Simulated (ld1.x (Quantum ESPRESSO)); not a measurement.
**A TM potential for La, from input to tests**

Task: generate the file, and judge it by its errors in other configurations, its logarithmic derivatives, its ghosts and its cutoff.

Method: ld1.x (Quantum ESPRESSO) 7.5, PBE, scalar-relativistic.

### 1 Settings

Typed settings, in words:

- element: lanthanum (La, Z = 57)
- type: norm-conserving Troullier–Martins (Kleinman–Bylander form)
- frozen core: [Xe]
- valence charge: 3
- reference configuration: 4f0 5d1 6s2 6p0
- partial waves: 6s (bound): rc 3.40 bohr; 6p (bound, empty): rc 3.35 bohr; 5d (bound): rc 2.70 bohr; 4f (bound, empty): rc 1.65 bohr
- local potential: all-electron potential smoothed inside 2.00 bohr (lloc = -1)
- core correction: not asked for

The outer shells as boxes (Hund's rule for the drawing; the calculation is spin-unpolarised):

```
[Xe] core
4f [  ][  ][  ][  ][  ][  ][  ]
5d [↑ ][  ][  ][  ][  ]
6s [↑↓]
6p [  ][  ][  ]
```

### 2 The generation run

La.in reads:

```
 &input
   title='La', zed=57., rel=1, dft='PBE', iswitch=3,
   config='[Xe] 4f0 5d1 6s2 6p0',
   nld=4, rlderiv=3.70, eminld=-2.0, emaxld=5.0, deld=0.02
 /
 &inputp
   pseudotype=2, tm=.true., lloc=-1, rcloc=2.00,
   nlcc=.false.,
   file_pseudopw='La.UPF', file_wfcaegen='ae.wfc', file_wfcncgen='nc.wfc', file_beta='beta', file_chi='chi'
 /
4
6S  1  0   2.00   0.00  3.40  3.40  0.0
6P  2  1   0.00   0.00  3.35  3.35  0.0
5D  3  2   1.00   0.00  2.70  2.70  0.0
4F  4  3   0.00   0.00  1.65  1.65  0.0
 &test
   configts(1)='4f0 5d1 6s2 6p0'
 /
```

The run is started by

```sh
$ ld1.x < La.in > La.out
```

The output, La.out (without the banner and most projector matrices):

```text
     Program LD1 v.7.5
     --------------------------- All-electron run ----------------------------

     La
     scalar relativistic calculation

     atomic number is 57.00
     dft =PBE   lsd =0 sic =0 latt =0  beta=0.20 tr2=1.0E-14
     Exchange-correlation= PBE
                           (   1   4   3   4   0   0   0)
     mesh =1253 r(mesh) = 100.17801 a.u. xmin = -7.00 dx = 0.01250
     1 Ry =  13.60569312 eV, c = 137.03599908

     n l     nl                  e(Ry)          e(Ha)          e(eV)
     1 0     1S 1( 2.00)     -2848.2624     -1424.1312    -38752.5841
     2 0     2S 1( 2.00)      -453.4136      -226.7068     -6169.0067
     2 1     2P 1( 6.00)      -406.3601      -203.1801     -5528.8112
     3 0     3S 1( 2.00)       -96.9800       -48.4900     -1319.4804
     3 1     3P 1( 6.00)       -81.9569       -40.9784     -1115.0800
     4 0     4S 1( 2.00)       -19.5843        -9.7922      -266.4581
     4 1     4P 1( 6.00)       -14.6996        -7.3498      -199.9978
     3 2     3D 1(10.00)       -60.3798       -30.1899      -821.5086
     5 0     5S 1( 2.00)        -2.8608        -1.4304       -38.9238
     5 1     5P 1( 6.00)        -1.6464        -0.8232       -22.4001
     4 2     4D 1(10.00)        -7.6327        -3.8164      -103.8486
     4 3     4F 1( 0.00)        -0.3194        -0.1597        -4.3451
     5 2     5D 1( 1.00)        -0.2271        -0.1136        -3.0902
     6 0     6S 1( 2.00)        -0.2704        -0.1352        -3.6794
     6 1     6P 1( 0.00)        -0.0994        -0.0497        -1.3518

     final scf error:  7.1E-15 reached in  24 iterations

     Etot =  -16986.577802 Ry,   -8493.288901 Ha, -231114.164786 eV

     Ekin =   17968.644727 Ry,    8984.322364 Ha,  244475.865997 eV
     Encl =  -41108.807198 Ry,  -20554.403599 Ha, -559313.815392 eV
     Eh   =    6559.768131 Ry,    3279.884065 Ha,   89250.192146 eV
     Exc  =    -406.183462 Ry,    -203.091731 Ha,   -5526.407536 eV

     normalization and overlap integrals

     s(1S/1S) =  1.000000  <r> =   0.0251  <r2> =    0.0009  r(max) =   0.0161
     s(2S/2S) =  1.000000  <r> =   0.1074  <r2> =    0.0136  r(max) =   0.0914
     s(2P/2P) =  1.000000  <r> =   0.0942  <r2> =    0.0108  r(max) =   0.0729
     s(3S/3S) =  1.000000  <r> =   0.2852  <r2> =    0.0929  r(max) =   0.2610
     s(3P/3P) =  1.000000  <r> =   0.2832  <r2> =    0.0930  r(max) =   0.2546
     s(4S/4S) =  1.000000  <r> =   0.6542  <r2> =    0.4827  r(max) =   0.6108
     s(4P/4P) =  1.000000  <r> =   0.6931  <r2> =    0.5459  r(max) =   0.6341
     s(3D/3D) =  1.000000  <r> =   0.2600  <r2> =    0.0797  r(max) =   0.2111
     s(5S/5S) =  1.000000  <r> =   1.5570  <r2> =    2.7222  r(max) =   1.4112
     s(5P/5P) =  1.000000  <r> =   1.8039  <r2> =    3.6867  r(max) =   1.5792
     s(4D/4D) =  1.000000  <r> =   0.7675  <r2> =    0.6831  r(max) =   0.6750
     s(4F/4F) =  1.000000  <r> =   1.1808  <r2> =    1.8762  r(max) =   0.7460
     s(5D/5D) =  1.000000  <r> =   3.0007  <r2> =   10.8668  r(max) =   2.2132
     s(6S/6S) =  1.000000  <r> =   4.4227  <r2> =   22.1303  r(max) =   3.8361
     s(6P/6P) =  1.000000  <r> =   5.9851  <r2> =   41.0268  r(max) =   4.9256

     ------------------------ End of All-electron run ------------------------

     --------------------- Generating NC pseudopotential ---------------------

      Generating local potential from pseudized AE potential:
      Matching radius rcloc =   2.0000

      Local pseudo, rcloc= 1.978 Estimated cut-off energy=     6.38 Ry

      Wfc   6S  rcut= 3.428  Using Troullier-Martins method

      Wfc   6P  rcut= 3.343  Using Troullier-Martins method

      Wfc   5D  rcut= 2.670  Using Troullier-Martins method

      Wfc   4F  rcut= 1.660  Using Troullier-Martins method

     ------------------- End of pseudopotential generation -------------------

     [... the all-electron block is printed once more ...]


     Computing logarithmic derivative in   3.71812
     Computing logarithmic derivative in   3.71812
     Computing the partial wave expansion
     R is outside the sphere for l=    0 j= 0.00
     R is outside the sphere for l=    1 j= 0.00
     R is outside the sphere for l=    2 j= 0.00
     R is outside the sphere for l=    3 j= 0.00

     ---------------------- Testing the pseudopotential ----------------------

     La
     scalar relativistic calculation

     atomic number is 57.00   valence charge is  3.00
     dft =PBE   lsd =0 sic =0 latt =0  beta=0.20 tr2=1.0E-14
     mesh =1253 r(mesh) = 100.17801 xmin = -7.00 dx = 0.01250

     n l     nl             e AE (Ry)        e PS (Ry)    De AE-PS (Ry)
     4 3     4F   1( 0.00)       -0.31936       -0.31936       -0.00000
     3 2     5D   1( 1.00)       -0.22713       -0.22713       -0.00000
     1 0     6S   1( 2.00)       -0.27043       -0.27043        0.00000
     2 1     6P   1( 0.00)       -0.09935       -0.09935       -0.00000

     eps = 3.9E-15  iter = 11

     Etot =  -16986.577802 Ry,   -8493.288901 Ha, -231114.164786 eV
     Etotps =    -2.558335 Ry,      -1.279168 Ha,     -34.807922 eV

     Ekin =       1.733036 Ry,       0.866518 Ha,      23.579153 eV
     Encl =      -6.236582 Ry,      -3.118291 Ha,     -84.853024 eV
     Ehrt =       2.045265 Ry,       1.022632 Ha,      27.827245 eV
     Ecxc =      -0.871459 Ry,      -0.435729 Ha,     -11.856800 eV
     Epseu=       0.771405 Ry,       0.385703 Ha,      10.495505 eV

     ---------------------- End of pseudopotential test ----------------------
```

Wall time 3 s (1 thread of Neoverse-V1, shared host). This counts the later configuration tests of the new file too.

All-electron and pseudo partial waves u(r) = r·R(r), from the program's wave files:

```csv
r (bohr),5d AE,5d PS
0.170,0.1759,0.0016
0.340,-0.0617,0.0122
0.510,-0.2605,0.0391
0.680,-0.2442,0.0861
0.850,-0.1031,0.1527
1.020,0.0730,0.2342
1.190,0.2375,0.3229
1.360,0.3728,0.4097
1.530,0.4746,0.4862
1.700,0.5451,0.5464
1.870,0.5890,0.5878
2.040,0.6117,0.6108
2.210,0.6185,0.6182
2.380,0.6135,0.6135
2.550,0.6004,0.6004
2.720,0.5817,0.5817
2.890,0.5596,0.5596
3.060,0.5354,0.5354
3.230,0.5102,0.5102
3.400,0.4847,0.4847
3.570,0.4593,0.4593
3.740,0.4342,0.4342
3.910,0.4097,0.4097
4.080,0.3858,0.3858
4.250,0.3626,0.3626
4.420,0.3403,0.3403
```

(Continued in part 2 of 2.)
